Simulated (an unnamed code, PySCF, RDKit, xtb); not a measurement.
# C4H2Cl2O2: ranking a sample of isomers, part 2 of 2

Which of a sample of isomers of C4H2Cl2O2 is the most stable in the gas at 298.15 K, and what are its properties? The sample is small against all isomers, and the most stable one of this formula need not be in it.

xtb, the unnamed code and PySCF; isolated molecules. Earlier steps stand in the parts before.

## 11. c287a at CCSD(T)/def2-SVP

Contents of input.yaml:

```yaml
crystal:
  periodic: [false, false, false]
  atoms:
    - {symbol: C, position_ang: [-2.424388, 0.716305, 1.045178]}
    - {symbol: C, position_ang: [-0.322923, -0.207067, 1.209607]}
    - {symbol: C, position_ang: [-0.918916, -0.583394, -0.117732]}
    - {symbol: C, position_ang: [-2.145291, -0.044020, -0.213223]}
    - {symbol: Cl, position_ang: [-0.077438, -1.550138, -1.249778]}
    - {symbol: Cl, position_ang: [-3.276372, -0.137757, -1.487878]}
    - {symbol: O, position_ang: [-3.394539, 1.336584, 1.357965]}
    - {symbol: O, position_ang: [-1.317645, 0.585071, 1.844008]}
    - {symbol: H, position_ang: [0.605726, 0.378574, 1.094491]}
    - {symbol: H, position_ang: [-0.098666, -1.093491, 1.828133]}
basis:
  gaussian: {orbitals: def2-SVP}
correlation: {method: ccsd_t, frozen_orbitals: {C: 1, Cl: 5, O: 1, H: 0}}
```

Command:

```console
$ dft run input.yaml --threads 2 --pin off --max-ram 4350MiB --events-out events.jsonl --progress --plain --runs-dir runs
```

Log, shortened:

```text
Warning: RAYON_NUM_THREADS=2 ignored (pool sized by the plan → 2); use --threads N
Functional definition: HF
  name "HF"
[...]
1267 factors; integrals over basis functions are off by at most 1.3e-3 eV
[...]
mean field -33219.95372973 eV, -1220.8107822741 hartree, gradient 2.2e-6 eV, S^2 0.000000; 0 other end points of the search recorded, 0 dependent functions left out; unrestricted orbitals would lower it
16 core orbitals not correlated: weight in the atoms' cores, before any rotation towards them, 1.000 or more for the frozen orbitals, at most 0.000 for the correlated occupied ones
reference -33219.95372973 eV, -1220.8107822741 hartree; 22, 22 occupied and 92, 92 virtual orbitals, 1267 factors
second order -31.03176292 eV of doubles, -0.00000000 eV of singles
cycle   1  -31.07671141 eV  change   -4.5e-2 eV  update   1.5e-1
[...]
cycle  11  -32.11595010 eV  change    3.2e-5 eV  update   1.3e-5
perturbative correction -1.15400816 eV, -0.0424090178 hartree
Total energy: -33253.22368799 eV, -1222.0334306890 hartree
```

It took 30 s on 2 threads of Intel Xeon at 2.70GHz, shared host; peak memory 0.89 GiB.

For c131a, c287a, c351a the log finds that unrestricted Hartree-Fock orbitals lie lower, a sign to watch the closed-shell reference there.

## 12. The ranking

Energies in kcal/mol from c131a; G adds the thermal terms to the CCSD(T)/def2-SVP + MP2/def2-TZVPP - MP2/def2-SVP energy. The columns left of the relaxed level are at the tight-binding geometries.

| label | SMILES | spin | GFN2-xTB | HF/STO-3G | r2SCAN-D4/def2-SVP | B3LYP/def2-SVP | HF/def2-SVP | MP2/def2-SVP | CCSD(T)/def2-SVP + MP2/def2-TZVPP - MP2/def2-SVP | G | share at equilibrium | T1 |
| --- | --- | --- | --- | --- | --- | --- | --- | --- | --- | --- | --- | --- |
| c131a | O=C(Cl)/C=C/C(=O)Cl | singlet | 0.0 | 0.0 | 0.0 | 0.0 | 0.0 | 0.0 | 0.0 | 0.0 | 73.3 % | 0.016 |
| c287a | O=C1OCC(Cl)=C1Cl | singlet | -19.8 | -20.8 | 0.5 | 4.0 | 0.1 | 1.9 | -2.0 | 0.6 | 26.7 % | 0.014 |
| c351a | O=C1CC(Cl)=C(Cl)O1 | singlet | -21.1 | -23.5 | 5.0 | 7.9 | 5.4 | 5.6 | 2.7 | 5.1 | < 0.1 % | 0.014 |

Lowest found: c131a, `O=C(Cl)/C=C/C(=O)Cl`, a singlet. Bond lengths: C1–C2 1.487 Å, C2–C3 1.344 Å, C3–C4 1.487 Å, C1–Cl5 1.795 Å, C4–Cl6 1.795 Å, C1–O7 1.190 Å, C4–O8 1.190 Å, C2–H9 1.092 Å, C3–H10 1.092 Å. Some angles: C1–C2–C3 120.2°, C2–C1–Cl5 111.9°, C2–C1–O7 126.4°, Cl5–C1–O7 121.6°, C2–C3–C4 120.2°, C3–C4–Cl6 111.9°, C3–C4–O8 126.4°, Cl6–C4–O8 121.6°, C1–C2–H9 118.6°, C3–C2–H9 121.2°.

```xyz
10

C    -0.9194    0.9022    2.0236
C    -0.9196   -0.1536    0.9763
C     0.2393   -0.6882    0.5560
C     0.2391   -1.7437   -0.4917
Cl   -2.5795    1.4635    2.4104
Cl    1.8998   -2.2981   -0.8855
O     0.0356    1.3549    2.5698
O    -0.7163   -2.1997   -1.0344
H    -1.8760   -0.4790    0.5622
H     1.1957   -0.3628    0.9700
```

## 13. Density, orbitals and dipole (PBE0/def2-SVPD)

Contents of input.yaml:

```yaml
crystal:
  periodic: [false, false, false]
  atoms:
    - {symbol: C, position_ang: [-0.919408, 0.902227, 2.023607]}
    - {symbol: C, position_ang: [-0.919650, -0.153633, 0.976262]}
    - {symbol: C, position_ang: [0.239346, -0.688180, 0.556023]}
    - {symbol: C, position_ang: [0.239097, -1.743689, -0.491684]}
    - {symbol: Cl, position_ang: [-2.579466, 1.463527, 2.410375]}
    - {symbol: Cl, position_ang: [1.899818, -2.298069, -0.885497]}
    - {symbol: O, position_ang: [0.035601, 1.354860, 2.569800]}
    - {symbol: O, position_ang: [-0.716278, -2.199734, -1.034391]}
    - {symbol: H, position_ang: [-1.875967, -0.478990, 0.562228]}
    - {symbol: H, position_ang: [1.195672, -0.362811, 0.970028]}
basis:
  gaussian:
    orbitals: def2-SVPD
hamiltonian:
  xc: {name: PBE0}
output:
  forces: true
  orbitals: {seedname: orbitals}
```

Command:

```console
$ dft run input.yaml --threads 2 --pin off --max-ram 4350MiB --events-out events.jsonl --progress --plain --runs-dir runs
```

Log, shortened:

```text
Warning: RAYON_NUM_THREADS=2 ignored (pool sized by the plan → 2); use --threads N
Functional definition: PBE0
  name "PBE0"
[...]
1746 factors; their error is unknown
[...]
mean field -33288.80114540 eV, -1223.3408781336 hartree, gradient 2.7e-5 eV, S^2 0.000000; 0 other end points of the search recorded, 0 dependent functions left out
[...]
reference -33288.80119367 eV, -1223.3408799076 hartree; 38, 38 occupied and 158, 158 virtual orbitals, 1746 factors
Total energy: -33288.80119367 eV, -1223.3408799076 hartree
Atom 0 at    -0.919408     0.902227     2.023607 Å, force     0.186281     0.033468     0.050906 eV/Å
Atom 1 at    -0.919650    -0.153633     0.976262 Å, force     0.096668     0.011185     0.020383 eV/Å
Atom 2 at     0.239346    -0.688180     0.556023 Å, force    -0.096830    -0.011866    -0.019822 eV/Å
Atom 3 at     0.239097    -1.743689    -0.491684 Å, force    -0.186348    -0.033505    -0.050702 eV/Å
Atom 4 at    -2.579466     1.463527     2.410375 Å, force     0.289641    -0.079215    -0.047982 eV/Å
Atom 5 at     1.899818    -2.298069    -0.885497 Å, force    -0.289776     0.077457     0.049723 eV/Å
Atom 6 at     0.035601     1.354860     2.569800 Å, force    -0.404657    -0.128969    -0.169217 eV/Å
Atom 7 at    -0.716278    -2.199734    -1.034391 Å, force     0.404945     0.130542     0.167670 eV/Å
Atom 8 at    -1.875967    -0.478990     0.562228 Å, force     0.022332     0.003126     0.004064 eV/Å
Atom 9 at     1.195672    -0.362811     0.970028 Å, force    -0.022255    -0.002224    -0.005023 eV/Å
Dipole moment:     0.000045     0.000222    -0.000236 e Å
```

Run time: 8.7 s. Hardware: 2 threads of Intel Xeon at 2.70GHz, shared host; peak memory 0.7 GiB.

## 14. Electronic excitations (TD-PBE0/def2-SVPD)

An in-house driver calls PySCF's response routines at TD-PBE0/def2-SVPD; it has no typed input.

Log:

```text
coarse grid: 11008 points
cycle   1  E = -1222.9521344343  dE =  1.326e+00  |g| = 1.072e+00  |ddm| = 5.544e+00
cycle   2  E = -1221.8804196623  dE =  1.072e+00  |g| = 2.569e+00  |ddm| = 5.245e+00
cycle   3  E = -1223.1838990737  dE = -1.303e+00  |g| = 1.924e-01  |ddm| = 3.788e+00
cycle   4  E = -1223.1910326154  dE = -7.134e-03  |g| = 1.168e-01  |ddm| = 5.827e-01
cycle   5  E = -1223.1945080306  dE = -3.475e-03  |g| = 1.702e-02  |ddm| = 2.468e-01
cycle   6  E = -1223.1945790437  dE = -7.101e-05  |g| = 5.152e-03  |ddm| = 5.723e-02
cycle   7  E = -1223.1945855971  dE = -6.553e-06  |g| = 1.744e-03  |ddm| = 1.459e-02
final grid: 101488 points
cycle   8  E = -1223.3408351863  dE =  1.195e-05  |g| = 1.553e-02  |ddm| = 1.182e-01
cycle   9  E = -1223.3406609764  dE =  1.742e-04  |g| = 3.365e-02  |ddm| = 5.801e-02
cycle  10  E = -1223.3408827198  dE = -2.217e-04  |g| = 1.373e-03  |ddm| = 3.964e-02
cycle  11  E = -1223.3408831980  dE = -4.782e-07  |g| = 1.762e-04  |ddm| = 2.813e-03
cycle  12  E = -1223.3408832055  dE = -7.521e-09  |g| = 6.734e-05  |ddm| = 7.455e-04
cycle  13  E = -1223.3408832067  dE = -1.184e-09  |g| = 2.609e-05  |ddm| = 2.024e-04
cycle  14  E = -1223.3408832069  dE = -1.792e-10  |g| = 4.777e-06  |ddm| = 6.756e-05
converged SCF energy = -1223.3408832069

Static polarisability (au): isotropic 89.720, principal 52.263 80.140 136.756

Singlet excitations
state   eV       nm        f      main configurations
  1   3.7838    327.7   0.00001   H->L 0.93
  2   3.8306    323.7   0.00000   H-1->L 0.94
  3   4.5736    271.1   0.00000   H-3->L 0.97
  4   4.8668    254.8   0.00037   H-6->L 0.95
  5   5.0695    244.6   0.14979   H-4->L 0.85, H-2->L 0.12
  6   5.0976    243.2   0.00000   H-5->L 0.97
  7   5.3015    233.9   0.42719   H-2->L 0.85, H-4->L 0.12
  8   6.6081    187.6   0.00000   H->L+1 0.77, H-7->L 0.11

Triplet excitations (Tamm-Dancoff, eV): 3.0589 3.4279 3.4444
```

The roots found:

| excited state | energy (eV) | strength |
| --- | --- | --- |
| 1 | 3.784 | 0.0000 |
| 2 | 3.831 | 0.0000 |
| 3 | 4.574 | 0.0000 |
| 4 | 4.867 | 0.0004 |
| 5 | 5.069 | 0.1498 |
| 6 | 5.098 | 0.0000 |
| 7 | 5.301 | 0.4272 |
| 8 | 6.608 | 0.0000 |

## 15. NMR shieldings (GIAO PBE0/pcSseg-1)

An in-house driver calls PySCF's response routines at GIAO PBE0/pcSseg-1; it has no typed input.

Log:

```text
coarse grid: 11008 points
cycle   1  E = -1223.4336072691  dE =  1.393e+00  |g| = 1.116e+00  |ddm| = 3.192e+00
cycle   2  E = -1222.3425557070  dE =  1.091e+00  |g| = 2.631e+00  |ddm| = 2.989e+00
cycle   3  E = -1223.6747639496  dE = -1.332e+00  |g| = 2.047e-01  |ddm| = 2.255e+00
cycle   4  E = -1223.6824319191  dE = -7.668e-03  |g| = 1.276e-01  |ddm| = 3.967e-01
cycle   5  E = -1223.6861631961  dE = -3.731e-03  |g| = 1.847e-02  |ddm| = 1.434e-01
cycle   6  E = -1223.6862392056  dE = -7.601e-05  |g| = 6.027e-03  |ddm| = 2.224e-02
cycle   7  E = -1223.6862479444  dE = -8.739e-06  |g| = 1.828e-03  |ddm| = 8.489e-03
final grid: 101488 points
cycle   8  E = -1223.7532045812  dE =  7.172e-06  |g| = 1.685e-02  |ddm| = 2.487e-02
cycle   9  E = -1223.7530169432  dE =  1.876e-04  |g| = 3.580e-02  |ddm| = 3.860e-02
cycle  10  E = -1223.7532562555  dE = -2.393e-04  |g| = 1.637e-03  |ddm| = 2.726e-02
cycle  11  E = -1223.7532568095  dE = -5.540e-07  |g| = 4.782e-04  |ddm| = 1.889e-03
cycle  12  E = -1223.7532568633  dE = -5.384e-08  |g| = 7.932e-05  |ddm| = 6.663e-04
cycle  13  E = -1223.7532568647  dE = -1.384e-09  |g| = 3.279e-05  |ddm| = 1.394e-04
cycle  14  E = -1223.7532568650  dE = -2.719e-10  |g| = 6.260e-06  |ddm| = 3.782e-05
converged SCF energy = -1223.7532568650

GIAO shielding tensors (ppm)
atom      isotropic    diamagn.    paramagn.     s11        s22        s33       span
  0 C        9.652     248.018    -238.365    -92.785     50.845     70.898    163.683
  1 C       37.455     256.558    -219.103    -62.269     53.305    121.330    183.600
  2 C       37.456     257.199    -219.743    -62.269     53.307    121.330    183.599
  3 C        9.652     248.439    -238.787    -92.785     50.846     70.896    163.681
  4 Cl     403.979    1144.156    -740.177     -6.032    319.814    898.155    904.188
  5 Cl     403.984    1145.298    -741.314     -6.026    319.823    898.154    904.180
  6 O     -262.152     398.313    -660.465   -667.948   -380.138    261.628    929.576
  7 O     -262.149     398.001    -660.150   -667.941   -380.138    261.634    929.575
  8 H       24.536      30.901      -6.365     21.703     22.053     29.853      8.150
  9 H       24.536      31.239      -6.703     21.703     22.053     29.852      8.150
```

Isotropic shieldings, averaged over atoms that the bond graph makes equivalent (absolute, not shifts):

| atoms | shielding (ppm) |
| --- | --- |
| C1, C4 | 9.7 |
| C2, C3 | 37.5 |
| Cl5, Cl6 | 404.0 |
| O7, O8 | -262.2 |
| H9, H10 | 24.54 |

## 16. The cation at the same geometry (PBE0/def2-SVPD)

input.yaml, as its differences from that of step 13:

```diff
@@ -1 +1,3 @@
+basis:
+  gaussian: {orbitals: def2-SVPD}
 crystal:
@@ -13,9 +15,4 @@
     - {symbol: H, position_ang: [1.195672, -0.362811, 0.970028]}
-basis:
-  gaussian:
-    orbitals: def2-SVPD
-hamiltonian:
-  xc: {name: PBE0}
-output:
-  forces: true
-  orbitals: {seedname: orbitals}
+hamiltonian: {xc: pbe0}
+magnetization: {spin_polarized: true, initial_magnetization: 1}
+total_charge: 1
```

Command:

```console
$ dft run input.yaml --threads 2 --pin off --max-ram 4350MiB --events-out events.jsonl --progress --plain --runs-dir runs
```

Log, shortened:

```text
Warning: RAYON_NUM_THREADS=2 ignored (pool sized by the plan → 2); use --threads N
[... 2 set-up lines as earlier in the session ...]
[...]
1746 factors; their error is unknown
[...]
mean field -33277.71039355 eV, -1222.9333005206 hartree, gradient 3.4e-6 eV, S^2 0.761353; 18 other end points of the search recorded, 0 dependent functions left out
reference -33277.71044781 eV, -1222.9333025147 hartree; 38, 37 occupied and 158, 159 virtual orbitals, 1746 factors
Total energy: -33277.71044781 eV, -1222.9333025147 hartree
```

Run time: 1.8 min. Hardware: 2 threads of Intel Xeon at 2.70GHz, shared host; peak memory 1.3 GiB.

Difference from the parent: 11.09 eV.

## 17. The anion at the same geometry (PBE0/def2-SVPD)

input.yaml, as its differences from that of step 16:

```diff
@@ -1,3 +1 @@
-basis:
-  gaussian: {orbitals: def2-SVPD}
 crystal:
@@ -15,4 +13,7 @@
     - {symbol: H, position_ang: [1.195672, -0.362811, 0.970028]}
-hamiltonian: {xc: pbe0}
+basis:
+  gaussian: {orbitals: def2-SVPD}
+total_charge: -1
 magnetization: {spin_polarized: true, initial_magnetization: 1}
-total_charge: 1
+hamiltonian: {xc: {name: PBE0}}
+scf: {lower_state_search: "off"}
```

Command:

```console
$ dft run input.yaml --threads 2 --pin off --max-ram 4350MiB --events-out events.jsonl --progress --plain --runs-dir runs
```

Log, shortened:

```text
Warning: RAYON_NUM_THREADS=2 ignored (pool sized by the plan → 2); use --threads N
[... 2 set-up lines as earlier in the session ...]
[...]
1746 factors; their error is unknown
[...]
mean field -33291.01328541 eV, -1223.4221727797 hartree, gradient 7.6e-6 eV, S^2 0.755059; 0 other end points of the search recorded, 0 dependent functions left out
reference -33291.01332779 eV, -1223.4221743371 hartree; 39, 38 occupied and 157, 158 virtual orbitals, 1746 factors
Total energy: -33291.01332779 eV, -1223.4221743371 hartree
Checks for a lower state left out: stability, starts, cluster_reference, orbital_swaps, neighbouring_geometries, increment
```

It took 8.7 s on 2 threads of Intel Xeon at 2.70GHz, shared host; peak memory 0.81 GiB.

Parent less the species with the added electron: 2.21 eV.

## 18. The triplet at the same geometry (PBE0/def2-SVPD)

Contents of input.yaml:

```yaml
basis:
  gaussian:
    orbitals: def2-SVPD
crystal:
  periodic: [false, false, false]
  atoms:
    - symbol: C
      position_ang: [-0.919408, 0.902227, 2.023607]
    - symbol: C
      position_ang: [-0.919650, -0.153633, 0.976262]
    - symbol: C
      position_ang: [0.239346, -0.688180, 0.556023]
    - symbol: C
      position_ang: [0.239097, -1.743689, -0.491684]
    - symbol: Cl
      position_ang: [-2.579466, 1.463527, 2.410375]
    - symbol: Cl
      position_ang: [1.899818, -2.298069, -0.885497]
    - symbol: O
      position_ang: [0.035601, 1.354860, 2.569800]
    - symbol: O
      position_ang: [-0.716278, -2.199734, -1.034391]
    - symbol: H
      position_ang: [-1.875967, -0.478990, 0.562228]
    - symbol: H
      position_ang: [1.195672, -0.362811, 0.970028]
magnetization:
  spin_polarized: true
  initial_magnetization: 2
hamiltonian:
  xc: pbe0
```

Command:

```console
$ dft run input.yaml --threads 2 --pin off --max-ram 4350MiB --events-out events.jsonl --progress --plain --runs-dir runs
```

Log:

```text
Warning: RAYON_NUM_THREADS=2 ignored (pool sized by the plan → 2); use --threads N
[... 2 set-up lines as earlier in the session ...]
  parameter a = 0.25
  parameter kappa = 0.804
  parameter beta = 0.06672455060314922
  exchange = (1 - a)*pbe_x(kappa = kappa, mu = beta*pi^2/3) + a*exact_x
  correlation = pbe_c(beta = beta)
1746 factors; their error is unknown
mean field evaluation 1: about -33271.6686 eV, gradient 5.3e1 eV
mean field evaluation 2: about -33214.5196 eV, gradient 1.3e2 eV
mean field evaluation 4: about -33284.5101 eV, gradient 1.6e1 eV
mean field evaluation 8: about -33285.6159 eV, gradient 3.3e-1 eV
mean field evaluation 16: about -33285.7556 eV, gradient 9.8e-3 eV
mean field evaluation 32: about -33285.6864 eV, gradient 3.3e0 eV
mean field -33285.75561050 eV, -1223.2289567904 hartree, gradient 1.5e-5 eV, S^2 2.018923; 4 other end points of the search recorded, 0 dependent functions left out
reference -33285.75565844 eV, -1223.2289585520 hartree; 39, 37 occupied and 157, 159 virtual orbitals, 1746 factors
Total energy: -33285.75565844 eV, -1223.2289585520 hartree
```

Run time: 21 s. Hardware: 2 threads of Intel Xeon at 2.70GHz, shared host; peak memory 0.93 GiB.

It lies 3.05 eV above the singlet.

## 19. Results

The summary covers parts 1 to 2.

| quantity | value |
| --- | --- |
| lowest structure found | O=C(Cl)/C=C/C(=O)Cl, singlet |
| next finalist | O=C1OCC(Cl)=C1Cl, singlet, 0.6 kcal/mol higher in G |
| share at equilibrium, among the finalists | 73.3 % |
| funnel | 7 starts, 7 minima at GFN2-xTB, 6 screening runs, 3 relaxed, 3 ranked |
| dipole moment (PBE0/def2-SVPD) | 0.00 D |
| HOMO energy (PBE0/def2-SVPD) | -9.32 eV |
| LUMO energy (PBE0/def2-SVPD) | -3.97 eV |
| HOMO–LUMO gap (PBE0/def2-SVPD) | 5.35 eV |
| lowest excitation (TD-PBE0/def2-SVPD) | 3.78 eV (f = 0.000) |
| strongest of the states computed, same level | 5.30 eV (f = 0.427) |
| lowest triplet excitation, same level, Tamm-Dancoff | 3.06 eV |
| vertical ionisation energy | 11.09 eV |
| vertical electron affinity | 2.21 eV |
| vertical triplet less singlet | +3.05 eV |

**Reading.** The search ends on `O=C(Cl)/C=C/C(=O)Cl`. Its margin of 0.6 kcal/mol is inside the likely error of CCSD(T)/def2-SVP + MP2/def2-TZVPP - MP2/def2-SVP with harmonic terms (about 1.5 kcal/mol), so the order of the first two is not settled. The thermal terms turn the order: in electronic energy alone `O=C1OCC(Cl)=C1Cl` is lowest. They come from GFN2-xTB, so the order rests on a rough term. With modes this soft, harmonic terms can't settle so small a difference. r2SCAN-D4/def2-SVP, B3LYP/def2-SVP, HF/def2-SVP and MP2/def2-SVP already put its bonding pattern lowest among the structures in one piece; GFN2-xTB and HF/STO-3G favour the singlet O=C1CC(Cl)=C(Cl)O1. One minimum inside the window was never screened. Lowest found is not proven lowest: the search is finite, and each finalist counts with one conformer. Patterns outside the rules of the enumeration were met only by chance.
